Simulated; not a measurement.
# TiAsSe: what a guessed cell relaxes into, part 3 of 4

Aim: relax a trial structure of TiAsSe and see where it ends.

DFT PBE, scalar-relativistic, plane waves, PAW.

**5. Coarse relaxation, continued**

The end of the coarse run is made exact in the group found at a tolerance of 0.06 Å and reduced to its primitive cell.

Input file input.yaml:

```yaml
crystal:
  lattice:
    - [3.269142861, 0.0, 0.0]
    - [0.0, 4.9621681526, 0.0]
    - [0.0, 0.0, 7.4191545762]
  atoms:
    - { symbol: Ti, position: [0.0, 0.5, 0.6146462696] }
    - { symbol: Ti, position: [0.5, 0.0, 0.3853537304] }
    - { symbol: As, position: [0.5, 0.5, 0.909968216] }
    - { symbol: As, position: [0.0, 0.0, 0.090031784] }
    - { symbol: Se, position: [0.5, 0.5, 0.3502183671] }
    - { symbol: Se, position: [0.0, 0.0, 0.6497816329] }
basis:
  ecutwfc: 420
kpoints:
  mp_grid: { grid: [6, 4, 4] }
hamiltonian:
  xc: pbe
scf:
  occupations: { method: gaussian, width: 0.1 }
  lower_state_search: "off"
output:
  forces: true
  stress: true
  eigenvalues: true
relax:
  adjacent_minimum: "off"
  f_tol: 0.04
  max_steps: 70
  cell: { stress_tol: 0.4 }
```

Run with:

```bash
> dft run input.yaml --threads 1 --pin off --max-ram 2560MiB --backend cpu --events-out ev --progress --plain --runs-dir out
```

The program printed, shortened:

```text
[...]
relax step   3: F+E_penalty+E_count = -25652.87876568 eV  Δ(F+E_penalty+E_count) = -7.841e-5 eV  max|allowed force component| = 2.001e-2 eV/Å  Δτ_max = 0.0000 Å  P = -0.098 GPa  Ω = 121.074 Å³  stress off target by 1.95e-1 GPa  SCF on the basis re-selected at this cell (its energy is not [...]
SCF converged after 6 iterations
Free energy (F): -25652.878766 eV
[...]
E sigma→0 (E₀):  -25652.870255 eV
[...]
  atoms:
    - { symbol: Ti, position: [-2.209214341046851e-34, 0.5, 0.61573072014285] }
    - { symbol: Ti, position: [0.5, -2.6727647100921956e-51, 0.3842692798571497] }
    - { symbol: As, position: [0.5, 0.5, 0.9098263095927632] }
    - { symbol: As, position: [-3.976585813884332e-34, 6.681911775230489e-52, 0.09017369040723662] }
    - { symbol: Se, position: [0.5, 0.5, 0.3513018484880628] }
    - { symbol: Se, position: [5.8912382427916044e-34, 5.345529420184391e-51, 0.648698151511937] }
```

Wall time 94 s (1 thread of Intel Xeon at 2.50GHz (Skylake/Cascade Lake), shared host); peak memory 0.55 GiB.

**6. Full relaxation**

The end of the coarse run is made exact in the group found at a tolerance of 0.06 Å and reduced to its primitive cell.

Input file input.yaml:

```yaml
crystal:
  lattice:
    - [3.2761412648, 0.0, 0.0]
    - [0.0, 4.9689897105, 0.0]
    - [0.0, 0.0, 7.4373696448]
  atoms:
    - { symbol: Ti, position: [0.0, 0.5, 0.6157307201] }
    - { symbol: Ti, position: [0.5, 0.0, 0.3842692799] }
    - { symbol: As, position: [0.5, 0.5, 0.9098263096] }
    - { symbol: As, position: [0.0, 0.0, 0.0901736904] }
    - { symbol: Se, position: [0.5, 0.5, 0.3513018485] }
    - { symbol: Se, position: [0.0, 0.0, 0.6486981515] }
basis:
  ecutwfc: 420
kpoints:
  mp_grid: { grid: [12, 8, 6] }
hamiltonian:
  xc: pbe
scf:
  occupations: { method: gaussian, width: 0.1 }
output:
  forces: true
  stress: true
  eigenvalues: true
relax:
  adjacent_minimum: "off"
  f_tol: 0.01
  max_steps: 80
  cell: { stress_tol: 0.05 }
```

Run with:

```bash
> dft run input.yaml --threads 1 --pin off --max-ram 2560MiB --backend cpu --events-out ev --progress --plain --runs-dir out
```

The program printed:

```text
Warning: RAYON_NUM_THREADS=1 ignored (pool sized by the plan → 1); use --threads N
[... 10 set-up lines as earlier in the session ...]
Crystal: 6 atoms, lattice volume = 121.074 Å³
Basis set: ecut = 420 eV, 2379 PW (Γ), exchange–correlation on 48×72×100 points (8 copies of the dense FFT grid, shifted against one another)
Bands: 52, of which v1, the nominal top of the filled ones, is band 43 counted from 1 (42 counted from 0)
[... 1 set-up line as earlier in the session ...]
Space group: Pmmn (ITA 59), of the structure as read, at distance tolerance 4.9e-5 Å
k-points: 140 of 576
[... 7 set-up lines as earlier in the session ...]
Initial density: superposition of atomic densities (neutral atoms: chi_scale 0, normalization atom), corrected by the library's trained network
[... 2 set-up lines as earlier in the session ...]
SCF iter   1: F=—  HF=-25652.869774 eV  |F-HF|=—  |Δ(HF+E_count)|=         —  Δρ=2.50e-3  dr2=1.29e-2  ethr=1.77e-3  ⟨swp⟩=5.9  Hψ=26178  notcnv=0
preconditioner: auto → Kerker (q_TF=auto, 2.577 Å⁻¹)  [metal: Δε(μ)=0.014 eV  Ē_g=6.888 eV  σ=0.100 eV  W_gap=0.08  n_scr=40 (ndim 8)  ℏωp=18.5 eV  f_vac=0.006  D(μ)=4.10/eV (n_scr^D=32)]
SCF iter   2: F=—  HF=-25652.868939 eV  |F-HF|=—  |Δ(HF+E_count)|=   8.35e-4  Δρ=1.45e-3  dr2=4.02e-3  ethr=1.50e-5  ⟨swp⟩=1.0  Hψ=8401  notcnv=0
SCF iter   3: F=—  HF=-25652.868852 eV  |F-HF|=—  |Δ(HF+E_count)|=   8.75e-5  Δρ=2.65e-4  dr2=1.92e-4  ethr=4.67e-6  ⟨swp⟩=2.0  Hψ=7688  notcnv=0
SCF iter   4: F=—  HF=-25652.868851 eV  |F-HF|=—  |Δ(HF+E_count)|=   5.28e-7  Δρ=1.08e-4  dr2=2.61e-5  ethr=2.23e-7  ⟨swp⟩=2.0  Hψ=11327  notcnv=0
SCF iter   5: F=—  HF=-25652.868832 eV  |F-HF|=—  |Δ(HF+E_count)|=   1.90e-5  Δρ=5.72e-5  dr2=6.22e-6  ethr=3.03e-8  ⟨swp⟩=2.0  Hψ=11289  notcnv=0
SCF iter   6: F=—  HF=-25652.868835 eV  |F-HF|=—  |Δ(HF+E_count)|=   2.73e-6  Δρ=1.89e-5  dr2=7.47e-7  ethr=7.24e-9  ⟨swp⟩=2.0  Hψ=11306  notcnv=0
SCF iter   7: F=-25652.868835 eV  HF=-25652.868835 eV  |F-HF|=2.14e-8  |Δ(HF+E_count)|=   4.59e-7  Δρ=4.99e-6  dr2=7.42e-8  ethr=1.16e-10  ⟨swp⟩=6.4  Hψ=29231  notcnv=0
SCF 1 converged in 7 iterations: F = -25652.868835 eV  dr2 = 7.42e-8
relax step   1: F+E_penalty+E_count = -25652.86883526 eV  Δ(F+E_penalty+E_count) = +0.000e0 eV  max|allowed force component| = 6.379e-2 eV/Å  Δτ_max = 0.0000 Å  P = -0.040 GPa  Ω = 121.074 Å³  (7 SCF iters, dr2 threshold 1.00e-7 eV, accepted)
Crystal: 6 atoms, lattice volume = 120.116 Å³
Basis set: ecut = 420 eV, 2351 PW (Γ), exchange–correlation on 48×72×100 points (8 copies of the dense FFT grid, shifted against one another)
Initial density: handed on by an earlier stage of this run
Initial wavefunctions: those handed on with the density
iter 1 solved again at ethr=1.44e-4 eV; its pass at ethr=3.10e-3 eV (dr2=1.24e-1 eV) is discarded
SCF iter   1: F=—  HF=-25652.884418 eV  |F-HF|=—  |Δ(HF+E_count)|=         —  Δρ=4.94e-3  dr2=1.31e-1  ethr=1.44e-4  ⟨swp⟩=1.0  Hψ=28745  notcnv=0
preconditioner: auto → Kerker (q_TF=auto, 2.581 Å⁻¹)  [metal: Δε(μ)=0.002 eV  Ē_g=6.880 eV  σ=0.100 eV  W_gap=0.01  n_scr=40 (ndim 8)  ℏωp=18.6 eV  f_vac=0.006  D(μ)=4.22/eV (n_scr^D=32)]
SCF iter   2: F=—  HF=-25652.876858 eV  |F-HF|=—  |Δ(HF+E_count)|=   7.56e-3  Δρ=2.49e-3  dr2=4.41e-2  ethr=1.44e-4  ⟨swp⟩=1.0  Hψ=7280  notcnv=0
SCF iter   3: F=—  HF=-25652.872834 eV  |F-HF|=—  |Δ(HF+E_count)|=   4.02e-3  Δρ=4.17e-4  dr2=1.54e-3  ethr=5.13e-5  ⟨swp⟩=1.7  Hψ=7479  notcnv=0
SCF iter   4: F=—  HF=-25652.872681 eV  |F-HF|=—  |Δ(HF+E_count)|=   1.52e-4  Δρ=2.08e-4  dr2=1.07e-4  ethr=1.79e-6  ⟨swp⟩=2.1  Hψ=10976  notcnv=0
SCF iter   5: F=—  HF=-25652.872582 eV  |F-HF|=—  |Δ(HF+E_count)|=   9.93e-5  Δρ=1.08e-4  dr2=3.19e-5  ethr=1.24e-7  ⟨swp⟩=2.0  Hψ=13025  notcnv=0
SCF iter   6: F=—  HF=-25652.872579 eV  |F-HF|=—  |Δ(HF+E_count)|=   2.97e-6  Δρ=4.14e-5  dr2=3.19e-6  ethr=3.71e-8  ⟨swp⟩=2.0  Hψ=11633  notcnv=0
SCF iter   7: F=-25652.872580 eV  HF=-25652.872580 eV  |F-HF|=1.69e-8  |Δ(HF+E_count)|=   6.32e-7  Δρ=1.06e-5  dr2=2.46e-7  ethr=6.98e-10  ⟨swp⟩=5.4  Hψ=29621  notcnv=0
SCF 2 converged in 7 iterations: F = -25652.872580 eV  dr2 = 2.46e-7
relax step   2: F+E_penalty+E_count = -25652.87257968 eV  Δ(F+E_penalty+E_count) = -3.744e-3 eV  max|allowed force component| = 2.710e-2 eV/Å  Δτ_max = 0.0195 Å  P = +0.229 GPa  Ω = 120.116 Å³  energy of the carried Pulay correction = +1.069e-4 eV  (7 SCF iters, dr2 threshold 6.00e-7 eV, accepted)
Crystal: 6 atoms, lattice volume = 120.688 Å³
iter 1 solved again at ethr=1.85e-5 eV; its pass at ethr=3.10e-3 eV (dr2=1.59e-2 eV) is discarded
SCF iter   1: F=—  HF=-25652.875569 eV  |F-HF|=—  |Δ(HF+E_count)|=         —  Δρ=1.74e-3  dr2=1.52e-2  ethr=1.85e-5  ⟨swp⟩=1.9  Hψ=26321  notcnv=0
preconditioner: auto → Kerker (q_TF=auto, 2.578 Å⁻¹)  [metal: Δε(μ)=0.009 eV  Ē_g=6.904 eV  σ=0.100 eV  W_gap=0.05  n_scr=40 (ndim 8)  ℏωp=18.5 eV  f_vac=0.007  D(μ)=4.02/eV (n_scr^D=24)]
SCF iter   2: F=—  HF=-25652.874732 eV  |F-HF|=—  |Δ(HF+E_count)|=   8.37e-4  Δρ=8.62e-4  dr2=4.95e-3  ethr=1.77e-5  ⟨swp⟩=1.0  Hψ=7280  notcnv=0
SCF iter   3: F=—  HF=-25652.874301 eV  |F-HF|=—  |Δ(HF+E_count)|=   4.31e-4  Δρ=1.34e-4  dr2=1.50e-4  ethr=5.76e-6  ⟨swp⟩=1.7  Hψ=7521  notcnv=0
SCF iter   4: F=—  HF=-25652.874240 eV  |F-HF|=—  |Δ(HF+E_count)|=   6.12e-5  Δρ=6.72e-5  dr2=1.11e-5  ethr=1.75e-7  ⟨swp⟩=2.0  Hψ=9189  notcnv=0
SCF iter   5: F=—  HF=-25652.874237 eV  |F-HF|=—  |Δ(HF+E_count)|=   3.02e-6  Δρ=3.03e-5  dr2=3.05e-6  ethr=1.29e-8  ⟨swp⟩=2.0  Hψ=11617  notcnv=0
SCF iter   6: F=-25652.874237 eV  HF=-25652.874237 eV  |F-HF|=9.93e-9  |Δ(HF+E_count)|=   3.42e-7  Δρ=1.39e-5  dr2=3.50e-7  ethr=6.98e-10  ⟨swp⟩=2.7  Hψ=26194  notcnv=0
SCF 3 converged in 6 iterations: F = -25652.874237 eV  dr2 = 3.50e-7
relax step   3: F+E_penalty+E_count = -25652.87423676 eV  Δ(F+E_penalty+E_count) = -1.657e-3 eV  max|allowed force component| = 3.972e-3 eV/Å  Δτ_max = 0.0064 Å  P = +0.004 GPa  Ω = 120.688 Å³  energy of the carried Pulay correction = +4.298e-5 eV  (6 SCF iters, dr2 threshold 6.00e-7 eV, accepted)
Crystal: 6 atoms, lattice volume = 120.687 Å³
iter 1 solved again at ethr=3.07e-8 eV; its pass at ethr=3.10e-3 eV (dr2=2.64e-5 eV) is discarded
SCF iter   1: F=—  HF=-25652.874318 eV  |F-HF|=—  |Δ(HF+E_count)|=         —  Δρ=9.03e-5  dr2=2.93e-5  ethr=3.07e-8  ⟨swp⟩=2.4  Hψ=27533  notcnv=0
preconditioner: auto → Kerker (q_TF=auto, 2.578 Å⁻¹)  [metal: Δε(μ)=0.002 eV  Ē_g=6.894 eV  σ=0.100 eV  W_gap=0.01  n_scr=40 (ndim 8)  ℏωp=18.5 eV  f_vac=0.007  D(μ)=4.08/eV (n_scr^D=32)]
SCF iter   2: F=—  HF=-25652.874271 eV  |F-HF|=—  |Δ(HF+E_count)|=   4.63e-5  Δρ=5.09e-5  dr2=1.02e-5  ethr=3.07e-8  ⟨swp⟩=1.0  Hψ=7280  notcnv=0
SCF iter   3: F=—  HF=-25652.874264 eV  |F-HF|=—  |Δ(HF+E_count)|=   7.75e-6  Δρ=9.40e-6  dr2=4.28e-7  ethr=1.19e-8  ⟨swp⟩=2.0  Hψ=8452  notcnv=0
SCF iter   4: F=—  HF=-25652.874263 eV  |F-HF|=—  |Δ(HF+E_count)|=   7.75e-8  Δρ=4.26e-6  dr2=4.15e-8  ethr=4.98e-10  ⟨swp⟩=2.0  Hψ=11598  notcnv=0
iter 5 did not close the SCF: its close was put off for the readings that it lacked (scf_convergence_deferred on its scf_iter line)
SCF iter   5: F=-25652.874263 eV  HF=-25652.874263 eV  |F-HF|=3.21e-9  |Δ(HF+E_count)|=   1.36e-8  Δρ=2.15e-6  dr2=8.34e-9  ethr=4.82e-11  ⟨swp⟩=2.0  Hψ=11625  notcnv=0
SCF iter   6: F=-25652.874263 eV  HF=-25652.874263 eV  |F-HF|=4.51e-10  |Δ(HF+E_count)|=  2.58e-10  Δρ=5.92e-7  dr2=8.34e-10  ethr=9.69e-12  ⟨swp⟩=2.5  Hψ=22031  notcnv=0
SCF 4 converged in 6 iterations: F = -25652.874263 eV  dr2 = 8.34e-10
relax step   4: F+E_penalty+E_count = -25652.87426345 eV  Δ(F+E_penalty+E_count) = -2.669e-5 eV  max|allowed force component| = 4.362e-3 eV/Å  Δτ_max = 0.0005 Å  P = +0.001 GPa  Ω = 120.687 Å³  energy of the carried Pulay correction = +4.307e-5 eV  (6 SCF iters, dr2 threshold 1.98e-8 eV, accepted)
Initial wavefunctions: pseudopotential atomic-orbital guess (no wavefunctions were taken with the density)
iter 1 solved again at ethr=4.81e-8 eV; its pass at ethr=3.10e-3 eV (dr2=4.14e-5 eV) is discarded
SCF iter   1: F=—  HF=-25652.874269 eV  |F-HF|=—  |Δ(HF+E_count)|=         —  Δρ=1.52e-5  dr2=1.27e-8  ethr=4.81e-8  ⟨swp⟩=2.9  Hψ=41018  notcnv=0
preconditioner: auto → Kerker (q_TF=auto, 2.578 Å⁻¹)  [metal: Δε(μ)=0.002 eV  Ē_g=6.893 eV  σ=0.100 eV  W_gap=0.01  n_scr=40 (ndim 8)  ℏωp=18.5 eV  f_vac=0.007  D(μ)=4.08/eV (n_scr^D=32)]
SCF iter   2: F=—  HF=-25652.874221 eV  |F-HF|=—  |Δ(HF+E_count)|=   4.79e-5  Δρ=7.81e-6  dr2=4.03e-9  ethr=1.48e-11  ⟨swp⟩=3.0  Hψ=14234  notcnv=0
SCF iter   3: F=—  HF=-25652.874222 eV  |F-HF|=—  |Δ(HF+E_count)|=   4.75e-7  Δρ=2.04e-6  dr2=4.30e-10  ethr=4.68e-12  ⟨swp⟩=2.5  Hψ=10597  notcnv=0
SCF iter   4: F=—  HF=-25652.874222 eV  |F-HF|=—  |Δ(HF+E_count)|=   3.19e-8  Δρ=2.06e-7  dr2=6.31e-11  ethr=1.00e-12  ⟨swp⟩=2.5  Hψ=12118  notcnv=0
iter 5 did not close the SCF: its close was put off for the readings that it lacked (scf_convergence_deferred on its scf_iter line)
SCF iter   5: F=-25652.874222 eV  HF=-25652.874222 eV  |F-HF|=3.64e-12  |Δ(HF+E_count)|=  1.42e-10  Δρ=8.17e-8  dr2=1.97e-11  ethr=1.00e-12  ⟨swp⟩=1.0  Hψ=7280  notcnv=0
iter 6 did not close the SCF: its close was put off for the readings that it lacked (scf_convergence_deferred on its scf_iter line)
SCF iter   6: F=-25652.874222 eV  HF=-25652.874222 eV  |F-HF|=0.00e0  |Δ(HF+E_count)|=  3.64e-12  Δρ=2.39e-8  dr2=1.56e-12  ethr=1.00e-12  ⟨swp⟩=1.0  Hψ=7280  notcnv=0
iter 7 did not close the SCF: its close was put off for the readings that it lacked (scf_convergence_deferred on its scf_iter line)
SCF iter   7: F=-25652.874222 eV  HF=-25652.874222 eV  |F-HF|=1.09e-11  |Δ(HF+E_count)|=  7.28e-12  Δρ=1.20e-8  dr2=1.48e-13  ethr=1.00e-12  ⟨swp⟩=1.0  Hψ=7280  notcnv=0
iter 8 did not close the SCF: its close was put off for the readings that it lacked (scf_convergence_deferred on its scf_iter line)
SCF iter   8: F=-25652.874222 eV  HF=-25652.874222 eV  |F-HF|=0.00e0  |Δ(HF+E_count)|=  3.64e-12  Δρ=3.89e-9  dr2=1.87e-14  ethr=1.00e-12  ⟨swp⟩=1.0  Hψ=7280  notcnv=0
SCF iter   9: F=-25652.874222 eV  HF=-25652.874222 eV  |F-HF|=0.00e0  |Δ(HF+E_count)|=    0.00e0  Δρ=9.38e-10  dr2=1.28e-15  ethr=1.00e-12  ⟨swp⟩=1.6  Hψ=15418  notcnv=0
SCF 5 converged in 9 iterations: F = -25652.874222 eV  dr2 = 1.28e-15
relax step   5: F+E_penalty+E_count = -25652.87422199 eV  Δ(F+E_penalty+E_count) = +4.146e-5 eV  max|allowed force component| = 4.362e-3 eV/Å  Δτ_max = 0.0000 Å  P = +0.001 GPa  Ω = 120.687 Å³  stress off target by 3.39e-2 GPa  SCF on the basis re-selected at this cell (its energy is not comparable with the rows above)  (9 SCF iters)
basis re-selected at this cell: Δ(F+E_penalty+E_count) = +4.146e-5 eV, ΔP = +0.000 GPa vs the last step (what re-selecting the basis moved, of the pressure what is left beyond the Pulay correction that the steps carried, after the strain that the cell walked since its last selection, with what the two solves' SCF thresholds leave and, on support functions, any second-order correction that the steps lacked; it is no measure of the basis error at this ecutwfc). This SCF's stress stands 3.39e-2 GPa from its target on what of the cell is left free (relax.cell.stress_tol is 5.00e-2 GPa) and its largest allowed force component is 4.36e-3 eV/Å (relax.f_tol is 1.00e-2 eV/Å): within both
SCF converged after 9 iterations
Free energy (F): -25652.874222 eV
Harris-Foulkes:  -25652.874222 eV  (|F-HF|=0.00e0)
Internal energy: -25652.853815 eV  (E = F + TS)
E sigma→0 (E₀):  -25652.864018 eV
Entropy (-TS):   -0.020407 eV (-3.401 meV/atom)
Fermi energy:    11.148501 eV
--- Per-component energies (eV) ---
  E_band       = -1498.701576
  E_kinetic    = 987.849448
  E_local      = -9719.233114  (includes V_loc(G=0)·N_el)
  E_nonlocal   = -2517.497127
  E_hartree    = 4893.392706
  E_xc         = -562.883271
  E_vxc        = -600.234379  (∫ρ·V_xc dr)
  E_paw        = -9586.183939  (= ΣΔE_a)
  E_vpaw       = 563.629128  (= ΣTr[D̂ρ^β])
  E_aug_tail   = -0.000944  (compensation charges beyond the density's cutoff)
  E_ewald      = -9148.297574
  E_smearing   = -0.020407  (= −TS)
  E_closure    = 0.000000  (closes the sum)
  Σ components = -25652.874222   (vs F -25652.874222, Δ=0.00e0)
--- Forces (eV/Å), atoms counted from 1 ---
  atom   1  Ti     0.00000000     0.00000000     0.00144131
  atom   2  Ti     0.00000000     0.00000000    -0.00144131
  atom   3  As     0.00000000     0.00000000    -0.00436213
  atom   4  As     0.00000000    -0.00000000     0.00436213
  atom   5  Se     0.00000000     0.00000000     0.00105312
  atom   6  Se     0.00000000     0.00000000    -0.00105312
  max |Σ_I F_I| component: 8.67e-19 eV/Å
--- Stress (GPa, compression-positive) ---
       -0.009817       0.000000      -0.000000
        0.000000       0.033863      -0.000000
       -0.000000      -0.000000      -0.021653
  P = ⅓ Tr σ = 0.0008 GPa (0.008 kbar)
--- Band table (eV; the first three rows and the last of 140) ---
  k-point 0: bands = ["-46.0884", "-46.0768", "-36.8664", "-36.8661", "-36.8622", "-36.8621", "-36.8575", "-36.8566", "-36.8489", "-36.8479", "-36.8442", "-36.8438", "-24.3967", "-24.3945", "-24.3869", "-24.3777", "-24.3139", "-24.3085", "-24.2711", "-24.2692", "-24.2547", "-24.2532", "-22.5369", "-22.4585", "-22.3107", "-22.2850", "-22.2618", "-22.2369", "-3.4053", "-2.5468", "-0.2542", "1.4637", "6.0842", "6.7267", "6.7567", "7.4303", "8.3361", "9.5014", "9.7904", "9.9839", "10.3137", "11.4990", "11.5233", "11.7270", "11.7299", "11.9151", "11.9996", "12.7163", "12.9463", "13.3981", "13.4997", "13.8206"]
  k-point 1: bands = ["-46.0884", "-46.0768", "-36.8664", "-36.8661", "-36.8622", "-36.8621", "-36.8575", "-36.8566", "-36.8489", "-36.8479", "-36.8442", "-36.8438", "-24.3967", "-24.3945", "-24.3869", "-24.3777", "-24.3139", "-24.3085", "-24.2711", "-24.2692", "-24.2547", "-24.2532", "-22.5369", "-22.4585", "-22.3107", "-22.2850", "-22.2618", "-22.2369", "-3.3859", "-2.5697", "-0.2815", "1.4996", "6.1222", "6.5065", "7.1808", "7.2265", "8.6201", "9.1407", "9.7881", "9.9538", "10.5660", "11.1068", "11.2202", "11.7302", "11.8034", "11.8461", "12.1919", "12.7159", "13.1072", "13.4023", "13.4447", "13.8389"]
  k-point 2: bands = ["-46.0884", "-46.0768", "-36.8664", "-36.8661", "-36.8622", "-36.8621", "-36.8575", "-36.8566", "-36.8489", "-36.8479", "-36.8442", "-36.8438", "-24.3967", "-24.3945", "-24.3869", "-24.3777", "-24.3139", "-24.3085", "-24.2711", "-24.2692", "-24.2547", "-24.2532", "-22.5369", "-22.4585", "-22.3107", "-22.2851", "-22.2618", "-22.2369", "-3.3431", "-2.6197", "-0.3316", "1.5655", "6.2244", "6.5226", "6.9168", "7.5344", "8.8556", "9.1637", "9.7838", "9.8991", "10.2626", "10.6501", "10.8283", "11.7307", "11.7820", "12.1385", "12.2781", "12.7152", "13.2383", "13.3281", "13.4084", "13.8906"]
  k-point 139: bands = ["-46.0716", "-46.0716", "-36.8672", "-36.8672", "-36.8616", "-36.8616", "-36.8542", "-36.8542", "-36.8482", "-36.8482", "-36.8452", "-36.8452", "-24.3902", "-24.3902", "-24.3833", "-24.3833", "-24.3108", "-24.3108", "-24.2755", "-24.2755", "-24.2480", "-24.2480", "-22.4976", "-22.4976", "-22.3684", "-22.3684", "-22.2739", "-22.2739", "-1.7832", "-1.7832", "1.7857", "1.7857", "5.3110", "5.3110", "6.4877", "6.4877", "7.2744", "7.2744", "7.7720", "7.7720", "9.7525", "9.7525", "11.9136", "11.9136", "12.1594", "12.1594", "12.6980", "12.6980", "13.5745", "13.5745", "14.2774", "14.2774"]
--- Relaxed structure (4 steps of the walk, 4 accepted, 1 SCFs on fresh bases) ---
  F+E_penalty+E_count = -25652.87422199 eV   max|allowed force component| = 4.362e-3 eV/Å   (the final SCF, on the basis selected at the relaxed cell)
  cell:  # Å, volume = 120.6869 Å³
    - [3.248653743479035, 3.4735254930576525e-33, -2.487068167146271e-33]
    - [5.2683663612462045e-33, 4.9821983031405095, 1.443050220438895e-18]
    - [-5.6460463074724156e-33, 2.1598953772706126e-18, 7.456508808665503]
  atoms:
    - { symbol: Ti, position: [1.7105694144590052e-49, 0.49999999999999994, 0.6138488622921325] }
    - { symbol: Ti, position: [0.5, 1.563573527525641e-19, 0.3861511377078672] }
    - { symbol: As, position: [0.5, 0.49999999999999994, 0.9082606620762648] }
    - { symbol: As, position: [2.1382117680737565e-50, 1.3008448413658405e-19, 0.091739337923735] }
    - { symbol: Se, position: [0.5, 0.49999999999999994, 0.3494781906211949] }
    - { symbol: Se, position: [0.0, 1.5152171277992866e-19, 0.6505218093788051] }
```

Run time: 8.8 min. Hardware: 1 thread of Intel Xeon at 2.50GHz (Skylake/Cascade Lake), shared host; peak memory 0.88 GiB.

Relaxation path:

| step | energy from step 1 (eV/cell) | largest force component (eV/Å) | pressure (GPa) | volume (Å³) |
| --- | --- | --- | --- | --- |
| 1 | 0.0000 | 0.0638 | -0.04 | 121.07 |
| 2 | -0.0037 | 0.0271 | 0.23 | 120.12 |
| 3 | -0.0054 | 0.0040 | 0.00 | 120.69 |
| 4 | -0.0054 | 0.0044 | 0.00 | 120.69 |
| 5 | -0.0054 | 0.0044 | 0.00 | 120.69 |

Step 1 is the start. Step 5 repeats the geometry before it on a plane-wave basis chosen anew for that cell, so its energy need not be comparable with the rows above.

|  | before | after | change |
| --- | --- | --- | --- |
| a (Å) | 3.276 | 3.249 | -0.8 % |
| b (Å) | 4.969 | 4.982 | +0.3 % |
| c (Å) | 7.437 | 7.457 | +0.3 % |
| volume (Å³/atom) | 20.18 | 20.11 | -0.3 % |
| shortest distance (Å) | 2.497 | 2.506 | +0.4 % |
| space group (0.01 Å) | Pmmn | Pmmn | same |

Forces and stress were held to the start's 8 operations: a distortion of lower symmetry was not tested.

(Part 3 of 4 ends here.)
